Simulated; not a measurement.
**C₉H₇N: geometry at several levels**

Wanted for C₉H₇N: geometry at several levels.

Method: the levels named in each step.

### 1 The starting structure

Bond lengths (14 of 18 bonds, heavy atoms first): C1–C2 1.405 Å, C2–C3 1.367 Å, C3–C4 1.410 Å, C4–N5 1.349 Å, N5–C6 1.302 Å, C6–C7 1.407 Å, C7–C8 1.368 Å, C4–C9 1.422 Å, C8–C9 1.410 Å, C1–C10 1.367 Å, C9–C10 1.409 Å, C1–H11 1.080 Å, C2–H12 1.080 Å, C3–H13 1.079 Å. Angles (14 of 28 angles, heavy atoms first): C1–C2–C3 120.6°, C2–C1–C10 120.5°, C2–C3–C4 120.3°, C3–C4–N5 118.8°, C3–C4–C9 119.1°, N5–C4–C9 122.1°, C4–N5–C6 118.6°, N5–C6–C7 124.1°, C6–C7–C8 118.5°, C7–C8–C9 119.2°, C4–C9–C8 117.5°, C4–C9–C10 119.1°, C8–C9–C10 123.4°, C1–C10–C9 120.4°.

Coordinates:

```xyz
17

C     2.1420    1.2644   -0.3009
C     2.4736    0.0251    0.2711
C     1.5016   -0.8918    0.5585
C     0.1488   -0.6048    0.2808
N    -0.7847   -1.5345    0.5693
C    -2.0318   -1.2672    0.3066
C    -2.4759   -0.0592   -0.2626
C    -1.5494    0.9012   -0.5627
C    -0.1871    0.6509   -0.2969
C     0.8397    1.5739   -0.5775
H     2.9277    1.9722   -0.5206
H     3.5099   -0.1962    0.4814
H     1.7337   -1.8491    0.9982
H    -2.7426   -2.0461    0.5540
H    -3.5273    0.0922   -0.4530
H    -1.8386    1.8473   -1.0006
H     0.5764    2.5264   -1.0160
```

### 2 A rough first relaxation, PBE-D4/def2-SVP

File input.yaml:

```yaml
crystal:
  periodic: [false, false, false]
  atoms:
    - { symbol: C, position_ang: [2.14196, 1.26442, -0.30089] }
    - { symbol: C, position_ang: [2.4736, 0.02507, 0.27105] }
    - { symbol: C, position_ang: [1.5016, -0.89179, 0.55855] }
    - { symbol: C, position_ang: [0.14884, -0.60484, 0.28076] }
    - { symbol: "N", position_ang: [-0.78471, -1.53448, 0.5693] }
    - { symbol: C, position_ang: [-2.03182, -1.26723, 0.30662] }
    - { symbol: C, position_ang: [-2.4759, -0.05917, -0.26264] }
    - { symbol: C, position_ang: [-1.5494, 0.90124, -0.56273] }
    - { symbol: C, position_ang: [-0.18713, 0.65091, -0.29686] }
    - { symbol: C, position_ang: [0.83973, 1.57394, -0.57749] }
    - { symbol: H, position_ang: [2.92773, 1.9722, -0.52062] }
    - { symbol: H, position_ang: [3.50988, -0.19619, 0.48137] }
    - { symbol: H, position_ang: [1.73369, -1.84907, 0.99819] }
    - { symbol: H, position_ang: [-2.74263, -2.04614, 0.55397] }
    - { symbol: H, position_ang: [-3.52733, 0.09219, -0.453] }
    - { symbol: H, position_ang: [-1.8386, 1.84725, -1.0006] }
    - { symbol: H, position_ang: [0.5764, 2.52643, -1.01597] }
basis:
  gaussian: { orbitals: def2-SVP }
hamiltonian:
  xc: pbe
  dispersion: d4
relax:
  f_tol: 0.03
  max_steps: 200
```

Started as:

```
$ dft run input.yaml --threads 4 --pin off --max-ram 10240MiB --backend cpu --events-out ev --progress --plain --runs-dir out
```

What it wrote, cut to the lines that bear on the results:

```text
Warning: RAYON_NUM_THREADS=4 ignored (pool sized by the plan → 4); use --threads N
[...]
Functional definition: PBE
[...]
2000 factors; their error is unknown
[...]
mean field -10915.36071931 eV, -401.1321077374 hartree, gradient 1.9e-5 eV, S^2 0.000000; 0 other end points of the search recorded, 0 dependent functions left out
[...]
reference -10915.36075476 eV, -401.1321090402 hartree; 34, 34 occupied and 141, 141 virtual orbitals, 2000 factors
relax step   1: F+E_penalty+E_count = -10915.92535569 eV  Δ(F+E_penalty+E_count) = +0.000e0 eV  max|allowed force component| = 8.971e-1 eV/Å  Δτ_max = 0.0000 Å  (33 SCF iters, accepted)
[...]
relax step   3: F+E_penalty+E_count = -10916.07304534 eV  Δ(F+E_penalty+E_count) = -1.134e-2 eV  max|allowed force component| = 5.607e-2 eV/Å  Δτ_max = 0.0153 Å  (35 SCF iters, accepted)
[...]
relax step   4: F+E_penalty+E_count = -10916.07314417 eV  Δ(F+E_penalty+E_count) = -9.882e-5 eV  max|allowed force component| = 2.146e-2 eV/Å  Δτ_max = 0.0018 Å  (36 SCF iters, accepted)
2000 factors; their error is unknown
[...]
mean field -10915.51589235 eV, -401.1378102414 hartree, gradient 1.9e-5 eV, S^2 0.000000; 1 other end points of the search recorded, 0 dependent functions left out
[...]
reference -10915.51592863 eV, -401.1378115746 hartree; 34, 34 occupied and 141, 141 virtual orbitals, 2000 factors
Total energy: -10916.07318045 eV, -401.1582902013 hartree
Atom 0 at     2.169312     1.282496    -0.301977 Å, force     0.003893    -0.005289     0.000304 eV/Å
Atom 1 at     2.505953     0.026730     0.275257 Å, force     0.001492     0.008557     0.001754 eV/Å
Atom 2 at     1.519768    -0.904723     0.561757 Å, force     0.000760     0.000128    -0.002925 eV/Å
Atom 3 at     0.150854    -0.619955     0.281838 Å, force    -0.003750     0.011607    -0.002384 eV/Å
Atom 4 at    -0.789849    -1.565498     0.579407 Å, force     0.003128    -0.021464     0.005418 eV/Å
Atom 5 at    -2.055979    -1.287109     0.313786 Å, force     0.003362     0.016265     0.008046 eV/Å
Atom 6 at    -2.502941    -0.063112    -0.262052 Å, force    -0.000356    -0.006611    -0.001962 eV/Å
Atom 7 at    -1.564151     0.906856    -0.570486 Å, force     0.001783     0.004595    -0.000820 eV/Å
Atom 8 at    -0.188615     0.655264    -0.304105 Å, force     0.000388     0.001793    -0.007003 eV/Å
Atom 9 at     0.847647     1.591258    -0.586825 Å, force    -0.003581    -0.004461     0.004841 eV/Å
Atom 10 at     2.965338     2.010085    -0.522194 Å, force    -0.003283     0.000137    -0.001233 eV/Å
Atom 11 at     3.560027    -0.202197     0.495282 Å, force    -0.002609    -0.002916    -0.000200 eV/Å
Atom 12 at     1.750618    -1.882927     1.008127 Å, force    -0.002912     0.001085    -0.000841 eV/Å
Atom 13 at    -2.796327    -2.069343     0.566189 Å, force    -0.000944     0.001491    -0.006027 eV/Å
Atom 14 at    -3.574878     0.095808    -0.453094 Å, force     0.002134    -0.001767     0.000269 eV/Å
Atom 15 at    -1.861370     1.869070    -1.017825 Å, force    -0.001937    -0.002010     0.001936 eV/Å
Atom 16 at     0.580503     2.562039    -1.034074 Å, force     0.002433    -0.001140     0.000826 eV/Å
Dipole moment:    -0.047554     0.362271    -0.160644 e Å
```

Wall time 28 s (4 threads of Intel Xeon at 2.50GHz (Skylake/Cascade Lake), shared host); peak memory 0.28 GiB.

The steps of the relaxation:

```csv
step,E - E(step 1) (eV),largest force component (eV/Å)
1,0.0000,0.8971
2,-0.1364,0.3244
3,-0.1477,0.0561
4,-0.1478,0.0215
```

Step 1 is the start.

Before: Bond lengths (14 of 18 bonds, heavy atoms first): C1–C2 1.405 Å, C2–C3 1.367 Å, C3–C4 1.410 Å, C4–N5 1.349 Å, N5–C6 1.302 Å, C6–C7 1.407 Å, C7–C8 1.368 Å, C4–C9 1.422 Å, C8–C9 1.410 Å, C1–C10 1.367 Å, C9–C10 1.409 Å, C1–H11 1.080 Å, C2–H12 1.080 Å, C3–H13 1.079 Å. Angles (14 of 28 angles, heavy atoms first): C1–C2–C3 120.6°, C2–C1–C10 120.5°, C2–C3–C4 120.3°, C3–C4–N5 118.8°, C3–C4–C9 119.1°, N5–C4–C9 122.1°, C4–N5–C6 118.6°, N5–C6–C7 124.1°, C6–C7–C8 118.5°, C7–C8–C9 119.2°, C4–C9–C8 117.5°, C4–C9–C10 119.1°, C8–C9–C10 123.4°, C1–C10–C9 120.4°.

After: Bond lengths (14 of 18 bonds, heavy atoms first): C1–C2 1.422 Å, C2–C3 1.386 Å, C3–C4 1.426 Å, C4–N5 1.367 Å, N5–C6 1.323 Å, C6–C7 1.425 Å, C7–C8 1.385 Å, C4–C9 1.444 Å, C8–C9 1.424 Å, C1–C10 1.387 Å, C9–C10 1.425 Å, C1–H11 1.101 Å, C2–H12 1.101 Å, C3–H13 1.100 Å. Angles (14 of 28 angles, heavy atoms first): C1–C2–C3 120.6°, C2–C1–C10 120.4°, C2–C3–C4 120.5°, C3–C4–N5 118.7°, C3–C4–C9 118.8°, N5–C4–C9 122.5°, C4–N5–C6 118.0°, N5–C6–C7 124.2°, C6–C7–C8 118.6°, C7–C8–C9 119.3°, C4–C9–C8 117.3°, C4–C9–C10 119.3°, C8–C9–C10 123.3°, C1–C10–C9 120.4°.

### 3 Relaxation, HF/STO-3G

File input.yaml:

```yaml
crystal:
  periodic: [false, false, false]
  atoms:
    - { symbol: C, position_ang: [2.16931231, 1.28249578, -0.30197697] }
    - { symbol: C, position_ang: [2.50595313, 0.02673019, 0.27525703] }
    - { symbol: C, position_ang: [1.51976772, -0.90472349, 0.56175654] }
    - { symbol: C, position_ang: [0.15085405, -0.61995507, 0.28183762] }
    - { symbol: "N", position_ang: [-0.78984889, -1.56549802, 0.57940672] }
    - { symbol: C, position_ang: [-2.05597868, -1.28710929, 0.31378645] }
    - { symbol: C, position_ang: [-2.50294129, -0.06311156, -0.26205243] }
    - { symbol: C, position_ang: [-1.56415083, 0.90685551, -0.57048645] }
    - { symbol: C, position_ang: [-0.18861535, 0.65526379, -0.30410499] }
    - { symbol: C, position_ang: [0.84764685, 1.59125764, -0.5868248] }
    - { symbol: H, position_ang: [2.96533754, 2.01008487, -0.52219406] }
    - { symbol: H, position_ang: [3.56002732, -0.20219718, 0.49528241] }
    - { symbol: H, position_ang: [1.75061806, -1.88292724, 1.00812704] }
    - { symbol: H, position_ang: [-2.79632725, -2.06934329, 0.56618894] }
    - { symbol: H, position_ang: [-3.57487763, 0.09580789, -0.45309384] }
    - { symbol: H, position_ang: [-1.86137018, 1.86907047, -1.01782501] }
    - { symbol: H, position_ang: [0.58050315, 2.56203899, -1.03407419] }
basis:
  gaussian: { orbitals: STO-3G }
hamiltonian:
  xc: hf
relax:
  f_tol: 0.004
  max_steps: 150
```

Started as:

```
$ dft run input.yaml --threads 4 --pin off --max-ram 10240MiB --backend cpu --events-out ev --progress --plain --runs-dir out
```

What it wrote, cut to the lines that bear on the results:

```text
Warning: RAYON_NUM_THREADS=4 ignored (pool sized by the plan → 4); use --threads N
[...]
Functional definition: HF
[...]
908 factors; integrals over basis functions are off by at most 1.4e-5 eV
[...]
mean field -10732.93709639 eV, -394.4281632463 hartree, gradient 4.7e-5 eV, S^2 0.000000; 0 other end points of the search recorded, 0 dependent functions left out
[...]
reference -10732.93709639 eV, -394.4281632463 hartree; 34, 34 occupied and 23, 23 virtual orbitals, 908 factors
relax step   1: F+E_penalty+E_count = -10732.93709639 eV  Δ(F+E_penalty+E_count) = +0.000e0 eV  max|allowed force component| = 2.273e0 eV/Å  Δτ_max = 0.0000 Å  (36 SCF iters, accepted)
[...]
relax step   6: F+E_penalty+E_count = -10733.13910333 eV  Δ(F+E_penalty+E_count) = -4.439e-5 eV  max|allowed force component| = 7.822e-3 eV/Å  Δτ_max = 0.0027 Å  (32 SCF iters, accepted)
[...]
Atom 7 at    -1.566510     0.896860    -0.566415 Å, force    -0.000847     0.000668    -0.000258 eV/Å
Atom 8 at    -0.184558     0.636969    -0.295932 Å, force     0.000164     0.000555    -0.000112 eV/Å
Atom 9 at     0.854244     1.576126    -0.579426 Å, force    -0.001879    -0.000110    -0.000083 eV/Å
Atom 10 at     2.932027     1.991789    -0.518618 Å, force    -0.000013     0.000349    -0.000223 eV/Å
Atom 11 at     3.529186    -0.192566     0.487377 Å, force     0.000724    -0.000443     0.000334 eV/Å
Atom 12 at     1.764014    -1.848335     0.994764 Å, force    -0.000383     0.001124    -0.000411 eV/Å
Atom 13 at    -2.794622    -2.036280     0.551299 Å, force     0.001957     0.000271     0.000113 eV/Å
Atom 14 at    -3.538470     0.104018    -0.452850 Å, force    -0.000074    -0.000098     0.000000 eV/Å
Atom 15 at    -1.850298     1.845523    -1.006211 Å, force    -0.000330    -0.000498     0.000193 eV/Å
Atom 16 at     0.584885     2.528204    -1.018979 Å, force     0.000017     0.000275    -0.000139 eV/Å
Dipole moment:    -0.058576     0.355721    -0.159396 e Å
```

Run time: 20 s. Hardware: 4 threads of Intel Xeon at 2.50GHz (Skylake/Cascade Lake), shared host; peak memory 0.15 GiB.

The steps of the relaxation:

```
step  E - E(step 1) (eV)  largest force component (eV/Å)
   1              0.0000                          2.2727
   2             -0.1829                          1.0384
   3             -0.1999                          0.2053
   4             -0.2006                          0.1502
   5             -0.2020                          0.0163
   6             -0.2020                          0.0078
   7             -0.2020                          0.0036
```

Step 1 is the start.

Before: Bond lengths (14 of 18 bonds, heavy atoms first): C1–C2 1.422 Å, C2–C3 1.386 Å, C3–C4 1.426 Å, C4–N5 1.367 Å, N5–C6 1.323 Å, C6–C7 1.425 Å, C7–C8 1.385 Å, C4–C9 1.444 Å, C8–C9 1.424 Å, C1–C10 1.387 Å, C9–C10 1.425 Å, C1–H11 1.101 Å, C2–H12 1.101 Å, C3–H13 1.100 Å. Angles (14 of 28 angles, heavy atoms first): C1–C2–C3 120.6°, C2–C1–C10 120.4°, C2–C3–C4 120.5°, C3–C4–N5 118.7°, C3–C4–C9 118.8°, N5–C4–C9 122.5°, C4–N5–C6 118.0°, N5–C6–C7 124.2°, C6–C7–C8 118.6°, C7–C8–C9 119.3°, C4–C9–C8 117.3°, C4–C9–C10 119.3°, C8–C9–C10 123.3°, C1–C10–C9 120.4°.

After: Bond lengths (14 of 18 bonds, heavy atoms first): C1–C2 1.425 Å, C2–C3 1.354 Å, C3–C4 1.431 Å, C4–N5 1.403 Å, N5–C6 1.316 Å, C6–C7 1.431 Å, C7–C8 1.350 Å, C4–C9 1.403 Å, C8–C9 1.432 Å, C1–C10 1.354 Å, C9–C10 1.429 Å, C1–H11 1.083 Å, C2–H12 1.083 Å, C3–H13 1.083 Å. Angles (14 of 28 angles, heavy atoms first): C1–C2–C3 120.3°, C2–C1–C10 120.4°, C2–C3–C4 120.4°, C3–C4–N5 117.7°, C3–C4–C9 119.2°, N5–C4–C9 123.0°, C4–N5–C6 115.9°, N5–C6–C7 124.9°, C6–C7–C8 119.1°, C7–C8–C9 119.1°, C4–C9–C8 118.0°, C4–C9–C10 119.0°, C8–C9–C10 123.0°, C1–C10–C9 120.6°.

[end of part 1 of 2]
